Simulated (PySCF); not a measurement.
**C3H6BFO2: core binding energies at several levels of theory**

Aim: compute the core binding energies of C3H6BFO2 (`F[C@@H]1CCOBO1`) at several levels, and see how far they spread and what each costs.

Computed with PySCF 2.14.0, with density-fitted response routines of our own, on a single molecule in the gas phase. Atoms are numbered from 0 throughout.

## Step 1: The molecule as given

13 atoms, charge 0, multiplicity 1; geometry from: PBE0-D3(BJ)/def2-SVP.

Bonds of the start (Å): F0–C1 1.37, C1–C2 1.51, C2–C3 1.52, C3–O4 1.41, O4–B5 1.35, B5–O6 1.37, O6–C1 1.38, C1–H7 1.10, C2–H8 1.10, C2–H9 1.10, C3–H10 1.10, C3–H11 1.10, B5–H12 1.20.

## Step 2: X-ray photoelectron lines: SCAN, X2C

Job settings and geometry (Å):

```
{"job": {"kind": "xps"}, "charge": 0, "multiplicity": 1}
F     -0.148001     0.454879    -1.986892
C      0.757855     0.350033    -0.961014
C      0.464915    -0.920816    -0.191233
C     -0.893776    -0.792369     0.469341
O     -0.986105     0.400488     1.223112
B     -0.237581     1.476899     0.894551
O      0.644454     1.471269    -0.157303
H      1.763636     0.356866    -1.411470
H      1.255045    -1.071015     0.561936
H      0.484469    -1.780854    -0.876605
H     -1.088341    -1.636487     1.147373
H     -1.683560    -0.787717    -0.299934
H     -0.324392     2.477478     1.557017
```

Method: delta-SCF UKS SCAN, pcX-2 on the ionised atom, pcseg-1 elsewhere, spin-free X2C.

Command:

```console
$ OMP_NUM_THREADS=1 python probes_run.py task.json out
```

One launch serves the whole session: the jobs run in the order shown.

Standard output:

```text
ground state, core basis on atom 0 (F), 159 functions
  cycle   1  E = -393.09718573  |g| = 9.01e-01
  cycle   2  E = -392.85453704  |g| = 1.50e+00
  cycle   3  E = -393.23220475  |g| = 1.34e-01
  cycle   4  E = -393.23520034  |g| = 6.86e-02
  cycle   5  E = -393.23606107  |g| = 2.25e-02
  cycle   6  E = -393.23614477  |g| = 8.01e-03
  cycle   7  E = -393.23615878  |g| = 8.61e-04
  cycle   8  E = -393.23615964  |g| = 4.50e-04
  E(ground) = -393.24972891 Eh
hole in F 1s of atom 0
  cycle   1  E = -366.87875143  |g| = 2.58e+00
  cycle   2  E = -366.60280339  |g| = 2.26e+00
  cycle   3  E = -367.64133152  |g| = 5.87e-01
  cycle   4  E = -367.69578493  |g| = 4.46e-01
  cycle   5  E = -367.76993472  |g| = 6.53e-02
  cycle   6  E = -367.77099148  |g| = 4.00e-02
  cycle   7  E = -367.77163099  |g| = 1.12e-02
  cycle   8  E = -367.77167527  |g| = 3.42e-03
  cycle   9  E = -367.77167897  |g| = 7.62e-04
  cycle  10  E = -367.77167963  |g| = 2.20e-04
  E(ion) = -367.79147087 Eh   <S^2> = 0.7572   hole on atom = 1.000   binding energy = 692.754 eV
ground state, core basis on atom 1 (C), 159 functions
  cycle   1  E = -393.19838242  |g| = 9.31e-02
  cycle   2  E = -393.19664824  |g| = 1.28e-01
  cycle   3  E = -393.19913872  |g| = 2.11e-02
  cycle   4  E = -393.19920083  |g| = 7.70e-03
  cycle   5  E = -393.19921323  |g| = 1.73e-03
  cycle   6  E = -393.19921268  |g| = 3.82e-04
  E(ground) = -393.20990009 Eh
hole in C 1s of atom 1
  cycle   1  E = -381.81121537  |g| = 1.51e+00
  cycle   2  E = -377.62791896  |g| = 3.15e+00
  cycle   3  E = -382.00007701  |g| = 9.24e-01
  cycle   4  E = -382.26211830  |g| = 5.33e-01
  cycle   5  E = -382.35350422  |g| = 1.33e-01
  cycle   6  E = -382.35919475  |g| = 5.02e-02
  cycle   7  E = -382.36012175  |g| = 2.42e-02
  cycle   8  E = -382.36032072  |g| = 7.15e-03
  cycle   9  E = -382.36034597  |g| = 2.60e-03
  cycle  10  E = -382.36035017  |g| = 1.63e-03
  cycle  11  E = -382.36035117  |g| = 6.82e-04
  cycle  12  E = -382.36035213  |g| = 3.52e-04
  E(ion) = -382.37166579 Eh   <S^2> = 0.7733   hole on atom = 1.000   binding energy = 294.923 eV
ground state, core basis on atom 2 (C), 159 functions
  cycle   1  E = -393.19248454  |g| = 5.93e-02
  cycle   2  E = -393.19247335  |g| = 2.30e-02
  cycle   3  E = -393.19249271  |g| = 2.10e-02
  cycle   4  E = -393.19258218  |g| = 4.49e-03
  cycle   5  E = -393.19258577  |g| = 9.85e-04
  cycle   6  E = -393.19258431  |g| = 2.37e-04
  E(ground) = -393.20441965 Eh
hole in C 1s of atom 2
  cycle   1  E = -381.92020980  |g| = 1.51e+00
  cycle   2  E = -381.11020599  |g| = 1.94e+00
  cycle   3  E = -382.40911452  |g| = 4.30e-01
  cycle   4  E = -382.44981877  |g| = 2.90e-01
  cycle   5  E = -382.47851756  |g| = 4.86e-02
  cycle   6  E = -382.47914740  |g| = 2.19e-02
  cycle   7  E = -382.47929664  |g| = 1.08e-02
  cycle   8  E = -382.47934412  |g| = 2.17e-03
  cycle   9  E = -382.47934758  |g| = 1.13e-03
  cycle  10  E = -382.47934756  |g| = 6.26e-04
  cycle  11  E = -382.47934827  |g| = 2.99e-04
  E(ion) = -382.49076559 Eh   <S^2> = 0.7682   hole on atom = 1.000   binding energy = 291.533 eV
ground state, core basis on atom 3 (C), 159 functions
  cycle   1  E = -393.19490482  |g| = 5.79e-02
  cycle   2  E = -393.19489606  |g| = 1.83e-02
  cycle   3  E = -393.19489690  |g| = 1.83e-02
  cycle   4  E = -393.19497150  |g| = 2.65e-03
  cycle   5  E = -393.19497426  |g| = 7.26e-04
  cycle   6  E = -393.19497265  |g| = 7.91e-05
  E(ground) = -393.20587698 Eh
hole in C 1s of atom 3
  cycle   1  E = -381.87938007  |g| = 1.51e+00
  cycle   2  E = -380.39937566  |g| = 2.27e+00
  cycle   3  E = -382.34974939  |g| = 4.36e-01
  cycle   4  E = -382.39771997  |g| = 3.13e-01
  cycle   5  E = -382.43051151  |g| = 1.14e-01
  cycle   6  E = -382.43506892  |g| = 2.83e-02
  cycle   7  E = -382.43535121  |g| = 1.28e-02
  cycle   8  E = -382.43541352  |g| = 5.20e-03
  cycle   9  E = -382.43543115  |g| = 2.07e-03
  cycle  10  E = -382.43543616  |g| = 1.22e-03
  cycle  11  E = -382.43543581  |g| = 5.98e-04
  cycle  12  E = -382.43543606  |g| = 1.91e-04
  E(ion) = -382.44624473 Eh   <S^2> = 0.7737   hole on atom = 1.000   binding energy = 292.785 eV
ground state, core basis on atom 4 (O), 159 functions
  cycle   1  E = -393.22137688  |g| = 1.00e-01
  cycle   2  E = -393.22031076  |g| = 8.95e-02
  cycle   3  E = -393.22110248  |g| = 6.08e-02
  cycle   4  E = -393.22173290  |g| = 8.43e-03
  cycle   5  E = -393.22174569  |g| = 1.46e-03
  cycle   6  E = -393.22174578  |g| = 3.93e-04
  E(ground) = -393.23094941 Eh
hole in O 1s of atom 4
  cycle   1  E = -372.59595092  |g| = 2.23e+00
  cycle   2  E = -371.98578591  |g| = 2.30e+00
  cycle   3  E = -373.31060179  |g| = 5.45e-01
  cycle   4  E = -373.33368073  |g| = 4.61e-01
  cycle   5  E = -373.41351033  |g| = 8.42e-02
  cycle   6  E = -373.41582848  |g| = 3.06e-02
  cycle   7  E = -373.41620736  |g| = 7.78e-03
  cycle   8  E = -373.41622255  |g| = 4.34e-03
  cycle   9  E = -373.41622948  |g| = 1.06e-03
  cycle  10  E = -373.41622969  |g| = 2.62e-04
  E(ion) = -373.42591045 Eh   <S^2> = 0.7619   hole on atom = 1.000   binding energy = 538.923 eV
ground state, core basis on atom 5 (B), 159 functions
  cycle   1  E = -393.18850140  |g| = 9.65e-02
  cycle   2  E = -393.18524471  |g| = 1.58e-01
  cycle   3  E = -393.18977831  |g| = 1.99e-02
  cycle   4  E = -393.18982458  |g| = 1.28e-02
  cycle   5  E = -393.18985448  |g| = 2.77e-03
  cycle   6  E = -393.18985694  |g| = 4.11e-04
  E(ground) = -393.20241423 Eh
hole in B 1s of atom 5
  cycle   1  E = -385.54428126  |g| = 1.17e+00
  cycle   2  E = -383.42796778  |g| = 2.06e+00
  cycle   3  E = -385.69637796  |g| = 7.65e-01
  cycle   4  E = -385.89637136  |g| = 2.90e-01
  cycle   5  E = -385.91712667  |g| = 2.16e-01
  cycle   6  E = -385.93197552  |g| = 9.22e-02
  cycle   7  E = -385.93482873  |g| = 3.83e-02
  cycle   8  E = -385.93541685  |g| = 8.83e-03
  cycle   9  E = -385.93546151  |g| = 5.02e-03
  cycle  10  E = -385.93547712  |g| = 2.71e-03
  cycle  11  E = -385.93548301  |g| = 1.20e-03
  cycle  12  E = -385.93548550  |g| = 4.32e-04
  E(ion) = -385.94701918 Eh   <S^2> = 0.7845   hole on atom = 1.000   binding energy = 197.429 eV
ground state, core basis on atom 6 (O), 159 functions
  cycle   1  E = -393.22140409  |g| = 1.04e-01
  cycle   2  E = -393.22012620  |g| = 9.96e-02
  cycle   3  E = -393.22127048  |g| = 5.78e-02
  cycle   4  E = -393.22183017  |g| = 9.94e-03
  cycle   5  E = -393.22184685  |g| = 1.33e-03
  cycle   6  E = -393.22184679  |g| = 4.28e-04
  E(ground) = -393.23092444 Eh
hole in O 1s of atom 6
  cycle   1  E = -372.59292173  |g| = 2.23e+00
  cycle   2  E = -371.88680192  |g| = 2.36e+00
  cycle   3  E = -373.25485679  |g| = 6.60e-01
  cycle   4  E = -373.31365031  |g| = 5.14e-01
  cycle   5  E = -373.40746716  |g| = 8.63e-02
  cycle   6  E = -373.40935110  |g| = 5.22e-02
  cycle   7  E = -373.41028804  |g| = 9.60e-03
  cycle   8  E = -373.41031639  |g| = 4.51e-03
  cycle   9  E = -373.41032647  |g| = 9.71e-04
  cycle  10  E = -373.41032586  |g| = 3.64e-04
  E(ion) = -373.41934714 Eh   <S^2> = 0.7620   hole on atom = 1.000   binding energy = 539.100 eV
```

It took 56 s on 1 thread of Arm Neoverse V1, shared host; peak memory 0.61 GiB.

Binding energies by hole, beside the orbital energy of the ground state; the difference holds orbital relaxation and, for a density functional, its self-interaction error:

```tsv
hole	stands for	environment	ΔSCF (eV)	−ε (eV)	⟨S²⟩
F1s on F0	F0	fluorine on an sp3 carbon	692.75	666.8	0.757
C1s on C1	C1	sp3 CH bonded to F and O	294.92	277.5	0.773
C1s on C2	C2	sp3 CH2 in a ring	291.53	274.4	0.768
C1s on C3	C3	sp3 CH2 bonded to O	292.78	275.6	0.774
O1s on O4	O4	oxygen bonded to C, B, in a 6-membered ring	538.92	517.2	0.762
B1s on B5	B5	boron bonded to 2 O, H, in a 6-membered ring	197.43	181.1	0.785
O1s on O6	O6	oxygen bonded to C, B, in a 6-membered ring	539.10	517.3	0.762
```

## Step 3: Core-electron binding energies: B3LYP, X2C

Same as in step 2 but for these lines:

```diff
@@ -1,2 +1,2 @@
-{"job": {"kind": "xps"}, "charge": 0, "multiplicity": 1}
+{"job": {"kind": "xps", "xc": "B3LYP"}, "charge": 0, "multiplicity": 1}
 F     -0.148001     0.454879    -1.986892
```

Level: delta-SCF UKS B3LYP, pcX-2 on the ionised atom, pcseg-1 elsewhere, spin-free X2C.

Standard output:

```text
ground state, core basis on atom 0 (F), 159 functions
  cycle   1  E = -393.25365223  |g| = 9.15e-01
  cycle   2  E = -393.06041920  |g| = 1.41e+00
  cycle   3  E = -393.39703998  |g| = 9.06e-02
  cycle   4  E = -393.39821172  |g| = 5.22e-02
  cycle   5  E = -393.39872108  |g| = 1.46e-02
  cycle   6  E = -393.39875542  |g| = 4.97e-03
  cycle   7  E = -393.39876109  |g| = 2.50e-04
  E(ground) = -393.39824856 Eh
hole in F 1s of atom 0
  cycle   1  E = -367.05301356  |g| = 2.60e+00
  cycle   2  E = -366.97474904  |g| = 2.18e+00
  cycle   3  E = -367.89368980  |g| = 4.21e-01
  cycle   4  E = -367.90766919  |g| = 3.46e-01
  cycle   5  E = -367.95178911  |g| = 3.78e-02
  cycle   6  E = -367.95216830  |g| = 2.09e-02
  cycle   7  E = -367.95233425  |g| = 5.14e-03
  cycle   8  E = -367.95234463  |g| = 1.25e-03
  cycle   9  E = -367.95234565  |g| = 2.64e-04
  E(ion) = -367.95195103 Eh   <S^2> = 0.7549   hole on atom = 1.000   binding energy = 692.429 eV
ground state, core basis on atom 1 (C), 159 functions
  cycle   1  E = -393.35399813  |g| = 7.62e-02
  cycle   2  E = -393.35304504  |g| = 1.01e-01
  cycle   3  E = -393.35466429  |g| = 1.06e-02
  cycle   4  E = -393.35467577  |g| = 5.15e-03
  cycle   5  E = -393.35468177  |g| = 7.55e-04
  cycle   6  E = -393.35468202  |g| = 1.79e-04
  E(ground) = -393.35430059 Eh
hole in C 1s of atom 1
  cycle   1  E = -381.97015470  |g| = 1.51e+00
  cycle   2  E = -379.45427011  |g| = 2.77e+00
  cycle   3  E = -382.35131753  |g| = 6.21e-01
  cycle   4  E = -382.44482289  |g| = 4.45e-01
  cycle   5  E = -382.51062161  |g| = 8.88e-02
  cycle   6  E = -382.51335424  |g| = 3.27e-02
  cycle   7  E = -382.51374298  |g| = 1.18e-02
  cycle   8  E = -382.51379319  |g| = 3.24e-03
  cycle   9  E = -382.51379966  |g| = 1.33e-03
  cycle  10  E = -382.51380076  |g| = 6.34e-04
  cycle  11  E = -382.51380160  |g| = 1.76e-04
  E(ion) = -382.51341875 Eh   <S^2> = 0.7618   hole on atom = 1.000   binding energy = 294.995 eV
ground state, core basis on atom 2 (C), 159 functions
  cycle   1  E = -393.34908287  |g| = 4.41e-02
  cycle   2  E = -393.34906163  |g| = 2.11e-02
  cycle   3  E = -393.34910403  |g| = 1.59e-02
  cycle   4  E = -393.34915269  |g| = 3.24e-03
  cycle   5  E = -393.34915551  |g| = 4.18e-04
  E(ground) = -393.34872066 Eh
hole in C 1s of atom 2
  cycle   1  E = -382.08136768  |g| = 1.52e+00
  cycle   2  E = -381.48637461  |g| = 1.81e+00
  cycle   3  E = -382.58959634  |g| = 3.36e-01
  cycle   4  E = -382.61771453  |g| = 2.08e-01
  cycle   5  E = -382.63235007  |g| = 2.79e-02
  cycle   6  E = -382.63262417  |g| = 9.96e-03
  cycle   7  E = -382.63265935  |g| = 3.13e-03
  cycle   8  E = -382.63266424  |g| = 1.19e-03
  cycle   9  E = -382.63266534  |g| = 5.64e-04
  cycle  10  E = -382.63266587  |g| = 2.35e-04
  E(ion) = -382.63216314 Eh   <S^2> = 0.7597   hole on atom = 1.000   binding energy = 291.612 eV
ground state, core basis on atom 3 (C), 159 functions
  cycle   1  E = -393.35084484  |g| = 4.51e-02
  cycle   2  E = -393.35080830  |g| = 2.49e-02
  cycle   3  E = -393.35089094  |g| = 1.52e-02
  cycle   4  E = -393.35093498  |g| = 2.87e-03
  cycle   5  E = -393.35093820  |g| = 3.59e-04
  E(ground) = -393.35046012 Eh
hole in C 1s of atom 3
  cycle   1  E = -382.03944391  |g| = 1.51e+00
  cycle   2  E = -381.11458071  |g| = 2.02e+00
  cycle   3  E = -382.54660240  |g| = 3.12e-01
  cycle   4  E = -382.58490223  |g| = 9.89e-02
  cycle   5  E = -382.58752337  |g| = 6.35e-02
  cycle   6  E = -382.58895181  |g| = 9.73e-03
  cycle   7  E = -382.58899494  |g| = 2.83e-03
  cycle   8  E = -382.58899972  |g| = 1.77e-03
  cycle   9  E = -382.58900100  |g| = 6.61e-04
  cycle  10  E = -382.58900166  |g| = 1.27e-04
  E(ion) = -382.58852421 Eh   <S^2> = 0.7613   hole on atom = 1.000   binding energy = 292.847 eV
ground state, core basis on atom 4 (O), 159 functions
  cycle   1  E = -393.37690706  |g| = 6.89e-02
  cycle   2  E = -393.37661849  |g| = 5.13e-02
  cycle   3  E = -393.37683913  |g| = 3.63e-02
  cycle   4  E = -393.37705452  |g| = 3.56e-03
  cycle   5  E = -393.37705582  |g| = 6.93e-04
  cycle   6  E = -393.37705635  |g| = 1.47e-04
  E(ground) = -393.37667015 Eh
hole in O 1s of atom 4
  cycle   1  E = -372.76526420  |g| = 2.24e+00
  cycle   2  E = -372.33606458  |g| = 2.22e+00
  cycle   3  E = -373.52568242  |g| = 4.08e-01
  cycle   4  E = -373.54297563  |g| = 3.17e-01
  cycle   5  E = -373.57993781  |g| = 4.70e-02
  cycle   6  E = -373.58063479  |g| = 1.47e-02
  cycle   7  E = -373.58072549  |g| = 2.66e-03
  cycle   8  E = -373.58072699  |g| = 1.43e-03
  cycle   9  E = -373.58072782  |g| = 3.62e-04
  E(ion) = -373.58031917 Eh   <S^2> = 0.7568   hole on atom = 1.000   binding energy = 538.686 eV
ground state, core basis on atom 5 (B), 159 functions
  cycle   1  E = -393.34827528  |g| = 5.77e-02
  cycle   2  E = -393.34757145  |g| = 7.94e-02
  cycle   3  E = -393.34867613  |g| = 1.20e-02
  cycle   4  E = -393.34869813  |g| = 5.91e-03
  cycle   5  E = -393.34870383  |g| = 1.17e-03
  cycle   6  E = -393.34870463  |g| = 1.41e-04
  E(ground) = -393.34810190 Eh
hole in B 1s of atom 5
  cycle   1  E = -385.68450356  |g| = 1.17e+00
  cycle   2  E = -384.92599174  |g| = 1.60e+00
  cycle   3  E = -386.00340519  |g| = 3.96e-01
  cycle   4  E = -386.05101486  |g| = 2.68e-01
  cycle   5  E = -386.07614821  |g| = 9.86e-02
  cycle   6  E = -386.07962803  |g| = 2.97e-02
  cycle   7  E = -386.07997733  |g| = 8.16e-03
  cycle   8  E = -386.08000535  |g| = 2.49e-03
  cycle   9  E = -386.08001083  |g| = 1.01e-03
  cycle  10  E = -386.08001386  |g| = 7.41e-04
  cycle  11  E = -386.08001390  |g| = 2.66e-04
  E(ion) = -386.07943675 Eh   <S^2> = 0.7633   hole on atom = 1.000   binding energy = 197.790 eV
ground state, core basis on atom 6 (O), 159 functions
  cycle   1  E = -393.37689782  |g| = 6.97e-02
  cycle   2  E = -393.37662535  |g| = 5.07e-02
  cycle   3  E = -393.37684056  |g| = 3.71e-02
  cycle   4  E = -393.37706841  |g| = 4.10e-03
  cycle   5  E = -393.37707267  |g| = 8.71e-04
  cycle   6  E = -393.37707357  |g| = 1.65e-04
  E(ground) = -393.37662464 Eh
hole in O 1s of atom 6
  cycle   1  E = -372.76130660  |g| = 2.24e+00
  cycle   2  E = -372.27701491  |g| = 2.26e+00
  cycle   3  E = -373.49444288  |g| = 4.85e-01
  cycle   4  E = -373.52105396  |g| = 3.83e-01
  cycle   5  E = -373.57288497  |g| = 5.10e-02
  cycle   6  E = -373.57358853  |g| = 2.60e-02
  cycle   7  E = -373.57381794  |g| = 3.97e-03
  cycle   8  E = -373.57382393  |g| = 1.58e-03
  cycle   9  E = -373.57382429  |g| = 2.84e-04
  E(ion) = -373.57333795 Eh   <S^2> = 0.7567   hole on atom = 1.000   binding energy = 538.875 eV
```

Wall time 61 s (1 thread of Arm Neoverse V1, shared host); peak memory 0.72 GiB.

The holes in one table. −ε is the ground-state orbital energy:

```tsv
hole	stands for	environment	ΔSCF (eV)	−ε (eV)	⟨S²⟩
F1s on F0	F0	fluorine on an sp3 carbon	692.43	672.2	0.755
C1s on C1	C1	sp3 CH bonded to F and O	295.00	280.9	0.762
C1s on C2	C2	sp3 CH2 in a ring	291.61	277.7	0.760
C1s on C3	C3	sp3 CH2 bonded to O	292.85	278.9	0.761
O1s on O4	O4	oxygen bonded to C, B, in a 6-membered ring	538.69	521.5	0.757
B1s on B5	B5	boron bonded to 2 O, H, in a 6-membered ring	197.79	184.8	0.763
O1s on O6	O6	oxygen bonded to C, B, in a 6-membered ring	538.87	521.6	0.757
```

[end of part 1 of 4]
